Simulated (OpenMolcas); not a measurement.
# MP2/ANO-RCC-VDZP (DKH2) run of C7H5ClO2 (2-chlorobenzoic acid)

What is the energy change on altering one bond length of C7H5ClO2 (2-chlorobenzoic acid) at MP2/ANO-RCC-VDZP (DKH2)? 

Program for the calculation: OpenMolcas 26.06.

### Step 1. The structure to begin with

C7H5ClO2: 15 atoms, total charge 0, spin state singlet. As SMILES, `O=C(O)c1ccccc1Cl`. The shape is that of a GFN2-xTB optimisation. This is one conformer, not always the lowest.

Bond lengths: O1–C2 1.207 Å, C2–O3 1.335 Å, C2–C4 1.485 Å, C4–C5 1.398 Å, C5–C6 1.378 Å, C6–C7 1.387 Å, C7–C8 1.382 Å, C4–C9 1.397 Å, C8–C9 1.390 Å, C9–Cl10 1.720 Å, O3–H11 0.970 Å, C5–H12 1.080 Å, C6–H13 1.079 Å, C7–H14 1.079 Å, C8–H15 1.079 Å. Some angles: O1–C2–O3 121.6°, O1–C2–C4 123.0°, O3–C2–C4 115.4°, C2–C4–C5 115.6°, C2–C4–C9 126.1°, C5–C4–C9 118.4°, C4–C5–C6 121.5°, C5–C6–C7 119.5°, C6–C7–C8 120.1°, C7–C8–C9 120.6°.

### Step 2. Energy and gradient at MP2/ANO-RCC-VDZP (DKH2)

Input file job.input:

```
* C7H5ClO2 MP2

&GATEWAY
 Coord
 15
 bohr
 O      3.17861383    -1.97417799    -4.06306235
 C      2.58801772    -2.28188209    -1.88092000
 O      3.57014618    -4.14800554    -0.49501376
 C      0.73878843    -0.64176989    -0.55248033
 C     -0.30704270     1.30377875    -2.00197586
 C     -2.04825525     2.96193783    -1.00161154
 C     -2.78589094     2.70232726     1.50019688
 C     -1.77787324     0.79445976     2.97034711
 C     -0.02167516    -0.87936515     1.96533407
 Cl     1.12720274    -3.19161514     3.93990889
 H      4.75003448    -5.11854998    -1.50951323
 H      0.30503959     1.45718671    -3.94206318
 H     -2.82829640     4.44902001    -2.15757591
 H     -4.14772208     3.98660403     2.31079490
 H     -2.34104941     0.58001364     4.91761540
 Basis
 ANO-RCC-VDZP
 Group
 NoSym

&SEWARD

&SCF
 PrOrbitals
 1 1

&MBPT2
 Frozen
 14
 Grdt

&ALASKA
```

Command:

```console
$ export MOLCAS_MEM=1860
$ pymolcas job.input > job.log
```

The log of the run:

```text
--- Start Module: gateway ---
[...]
--- Stop Module: gateway /rc=_RC_ALL_IS_WELL_ ---
[...]
      Basis functions          169
[...]
       Convergence after  14 Iterations
[...]
::    Total SCF energy                               -879.0018865152
[...]
      Total spin, S                                     0.0000000000
[...]
      Total electronic charge=   80.000000
      Total            charge=   -0.000000
[...]
--- Start Module: mbpt2 ---
[...]
WARNING!
Default frozen orbitals as non valence orbitals is overwritten by user input.
Default values:  14
[...]
       Reference weight ( Cref**2 )         =        0.65928
::    Total MBPT2 energy                             -880.4493568711
[...]
      Dipole Moment (debye):
      Origin of the operator (angstrom)=    0.3382   -0.5313    0.2594
                   X= -1.1793E+00               Y=  1.0549E+00               Z=  7.8937E-01           Total=  1.7683E+00
      Quadrupole Moment (debye*angstrom):
[...]
      Total MBPT2 calculations                         106.21    126.47
--- Stop Module: mbpt2 /rc=_RC_ALL_IS_WELL_ ---
[...]
--- Start Module: alaska ---
[...]
 *              Molecular gradients               *
 **************************************************
  Irreducible representation: a
 ------------------------------------------------------------------------------------------
                              X                       Y                       Z
 ------------------------------------------------------------------------------------------
  O1               -4.32493238365694E-03   -5.93866073151994E-03    2.35815552055634E-02
  C2               -4.14725137829086E-04    7.43595143131603E-04   -1.01371800738992E-04
  O3                3.14116355085936E-04    9.10223082588324E-03   -1.99580218023918E-02
  C4               -2.68749178022198E-03    3.95234117126009E-03   -1.52077372113490E-03
  C5               -5.02248453222354E-03    2.48005443989996E-03    7.78234100224751E-03
  C6                3.37916214400824E-03   -5.89423687216595E-03    3.72978937824886E-03
  C7                5.44875624033292E-03   -5.38243836554297E-03   -2.76698675528086E-03
  C8                2.03488940839769E-03    1.26817785549926E-03   -8.17030773885641E-03
[...]
--- Stop Module: alaska /rc=_RC_ALL_IS_WELL_ ---
[...]
```

Wall time 17 min (1 thread of Arm Neoverse V1, shared host); peak memory 1.7 GiB.

### Step 3. The distorted shape

Input file job.input:

```
* C7H5ClO2 MP2

&GATEWAY
  Coord
  15
  bohr
  O      3.27683423    -2.16080545    -3.92446038
  C      2.68623813    -2.46850955    -1.74231804
  O      3.57014618    -4.14800554    -0.49501376
  C      0.83700883    -0.82839735    -0.41387837
  C     -0.20882230     1.11715128    -1.86337389
  C     -1.95003484     2.77531037    -0.86300958
  C     -2.68767054     2.51569979     1.63879884
  C     -1.67965283     0.60783230     3.10894907
  C      0.07654525    -1.06599262     2.10393603
  Cl     1.22542314    -3.37824261     4.07851086
  H      4.75003448    -5.11854998    -1.50951323
  H      0.40326000     1.27055925    -3.80346122
  H     -2.73007599     4.26239255    -2.01897394
  H     -4.04950167     3.79997656     2.44939686
  H     -2.24282901     0.39338618     5.05621736
  Basis=ANO-RCC-VDZP
  Group=NoSym

&SEWARD

&SCF
  PrOrbitals=1 1

&MBPT2
  Frozen=14
  Grdt

&ALASKA
```

Command:

```console
$ export MOLCAS_MEM=1860
$ pymolcas job.input > job.log
```

The log of the run:

```text
--- Start Module: gateway ---
[...]
--- Stop Module: gateway /rc=_RC_ALL_IS_WELL_ ---
[...]
      Basis functions          169
[...]
       Convergence after  13 Iterations
[...]
::    Total SCF energy                               -878.9883090301
[...]
      Total spin, S                                     0.0000000000
[...]
      Total electronic charge=   80.000000
      Total            charge=   -0.000000
[...]
--- Start Module: mbpt2 ---
[...]
WARNING!
Default frozen orbitals as non valence orbitals is overwritten by user input.
Default values:  14
[...]
       Reference weight ( Cref**2 )         =        0.66275
::    Total MBPT2 energy                             -880.4268513824
[...]
      Dipole Moment (debye):
      Origin of the operator (angstrom)=    0.3845   -0.6193    0.3248
                   X= -9.2356E-01               Y=  5.8136E-01               Z=  1.1230E+00           Total=  1.5659E+00
      Quadrupole Moment (debye*angstrom):
[...]
      Total MBPT2 calculations                         106.82    126.75
--- Stop Module: mbpt2 /rc=_RC_ALL_IS_WELL_ ---
[...]
--- Start Module: alaska ---
[...]
 *              Molecular gradients               *
 **************************************************
  Irreducible representation: a
 ------------------------------------------------------------------------------------------
                              X                       Y                       Z
 ------------------------------------------------------------------------------------------
  O1               -3.75292283959183E-03   -1.71851607168936E-02    4.58131763250371E-02
  C2                6.40360258254323E-02   -1.13121804622075E-01    7.27840516343048E-02
  O3               -6.74674816929413E-02    1.37710040024588E-01   -1.15281676952009E-01
  C4                2.03915012993239E-03   -3.70014416965958E-03    2.35467441569304E-03
  C5               -4.48549864314662E-03    2.46550223007613E-03    6.40174790282888E-03
  C6                3.68157434587779E-03   -6.21202439076285E-03    3.63589438919298E-03
  C7                5.44586155280768E-03   -5.49324089570469E-03   -2.52037761058599E-03
  C8                1.92862357584644E-03    1.59202878782905E-03   -8.58275229733962E-03
[...]
--- Stop Module: alaska /rc=_RC_ALL_IS_WELL_ ---
[...]
```

It took 16 min on 1 thread of Arm Neoverse V1, shared host; peak memory 1.7 GiB.

### Step 4. Summary of results

At MP2/ANO-RCC-VDZP (DKH2), 14 core orbitals frozen:

```
                                                         quantity          value
                                        first shape: total energy  -880.44936 Eh
                  first shape: dipole moment (mean-field density)         2.28 D
                 first shape: HOMO energy (Hartree–Fock orbitals)       -9.47 eV
                 first shape: LUMO energy (Hartree–Fock orbitals)        1.97 eV
               first shape: HOMO–LUMO gap (Hartree–Fock orbitals)       11.43 eV
        first shape: correlation energy (14 core orbitals frozen)    -1447.5 mEh
                            first shape: largest force on an atom     1.270 eV/Å
                                    distorted shape: total energy  -880.42685 Eh
              distorted shape: dipole moment (mean-field density)         2.04 D
             distorted shape: HOMO energy (Hartree–Fock orbitals)       -9.42 eV
             distorted shape: LUMO energy (Hartree–Fock orbitals)        2.20 eV
           distorted shape: HOMO–LUMO gap (Hartree–Fock orbitals)       11.62 eV
    distorted shape: correlation energy (14 core orbitals frozen)    -1438.5 mEh
                        distorted shape: largest force on an atom     9.865 eV/Å
energy change with the C2–O3 bond shortened from 1.335 to 1.202 Å       0.612 eV
```

With the C2–O3 bond shortened from 1.335 to 1.202 Å the energy rises by 0.61 eV (59.1 kJ/mol). The first shape isn't relaxed at this level, so the change isn't measured from a minimum. The largest force (first shape) is 1.27 eV/Å: the shape isn't a stationary point for this species at this level.
